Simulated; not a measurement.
# WBr12: the cost of one run

Computed with an electronic-structure code (DFT PBEsol, scalar-relativistic, plane waves, PAW, unless a step's input says otherwise).

## (1) The starting structure

It takes space group P-3 (No. 147, trigonal). Conventional cell: a = 6.410 Å, b = 6.410 Å, c = 23.710 Å, α = 90.00°, β = 90.00°, γ = 120.00°. Br (site symmetry 1) has 4 Br at 3.15 to 3.26 Å as nearest neighbours. Br (site symmetry 1) is surrounded by 1 W at 2.45 Å. Around W (site symmetry -3) lie 6 Br at 2.45 Å.

As a file:

```cif
data_structure
_symmetry_space_group_name_H-M 'P-3'
_symmetry_Int_Tables_number 147
_cell_length_a 6.4101
_cell_length_b 6.4101
_cell_length_c 23.7105
_cell_angle_alpha 90.000
_cell_angle_beta 90.000
_cell_angle_gamma 120.000
_cell_volume 843.73
loop_
_atom_site_label
_atom_site_type_symbol
_atom_site_symmetry_multiplicity
_atom_site_Wyckoff_symbol
_atom_site_fract_x
_atom_site_fract_y
_atom_site_fract_z
_atom_site_occupancy
Br1 Br 6 g 0.49620 0.50205 0.78721 1
Br2 Br 6 g 0.99938 0.31226 0.94059 1
W1 W 1 a 0.00000 0.00000 0.00000 1
```

Miller indices refer to the conventional cell of the relaxed bulk, R-3 (No. 148): a = 6.410 Å, b = 6.410 Å, c = 17.305 Å, α = 90.00°, β = 90.00°, γ = 120.00°.

As cut, it was a (001) slab of 5 planes, 8.7 Å thick as cut, with 15 Å of vacuum; its outer planes are Br (top) and Br (bottom); it was relaxed in an earlier run.

## (2) Scalar-relativistic bands

The cell repeats along c, and a dipole correction in the vacuum removes the field between the copies.

The input, input.yaml:

```yaml
crystal:
  lattice:
    - [6.4101100342, 0.0, 0.0]
    - [-3.2050550171, 5.5513181306, 0.0]
    - [0.0, 0.0, 23.7104722889]
  atoms:
    - { symbol: Br, position: [0.1628711262, 0.8353877947, 0.2872057728] }
    - { symbol: Br, position: [0.1646122053, 0.3274833316, 0.2872057728] }
    - { symbol: Br, position: [0.6725166684, 0.8371288738, 0.2872057728] }
    - { symbol: Br, position: [0.6660430379, 0.6455932757, 0.440591991] }
    - { symbol: Br, position: [0.3544067243, 0.0204497622, 0.440591991] }
    - { symbol: Br, position: [0.9795502378, 0.3339569621, 0.440591991] }
    - { symbol: W, position: [0.6666666667, 0.3333333333, 0.4999999692] }
    - { symbol: Br, position: [0.6672902895, 0.0210734959, 0.559407981] }
    - { symbol: Br, position: [0.9789265041, 0.6462167937, 0.559407981] }
    - { symbol: Br, position: [0.3537832063, 0.3327097105, 0.559407981] }
    - { symbol: Br, position: [0.1704629547, 0.8312796423, 0.7127942655] }
    - { symbol: Br, position: [0.1687203577, 0.3391833124, 0.7127942655] }
    - { symbol: Br, position: [0.6608166876, 0.8295370453, 0.7127942655] }
basis:
  ecutwfc: 420
kpoints:
  mp_grid: { grid: [6, 6, 1] }
  band_path:
    path:
      - [0.5, 0, 0]
      - [0, 0, 0]
      - [0.3333333333333, 0.3333333333333, 0]
      - [0.5, 0, 0]
    npoints: 12
hamiltonian:
  xc: pbesol
scf:
  occupations: { method: gaussian, width: 0.05 }
  n_extra_bands: 32
output:
  forces: true
  eigenvalues: true
  populations: true
  fatbands: true
  write_density: true
  write_potential: true
  elf: true
  volumetric_format: npy
efield:
  axis: 3
  dipole_correction: true
  ramp_width: 0.04
```

The run is started by

```console
$ dft run input.yaml --threads 4 --pin off --max-ram 10240MiB --backend cpu --events-out ev --progress --plain --runs-dir out
```

**Question.** How long does this run take on 4 threads of Intel Xeon at 2.50GHz (Skylake/Cascade Lake), shared host, and how much memory does it need?

About 3.2 min, with a peak of 2.8 GiB.
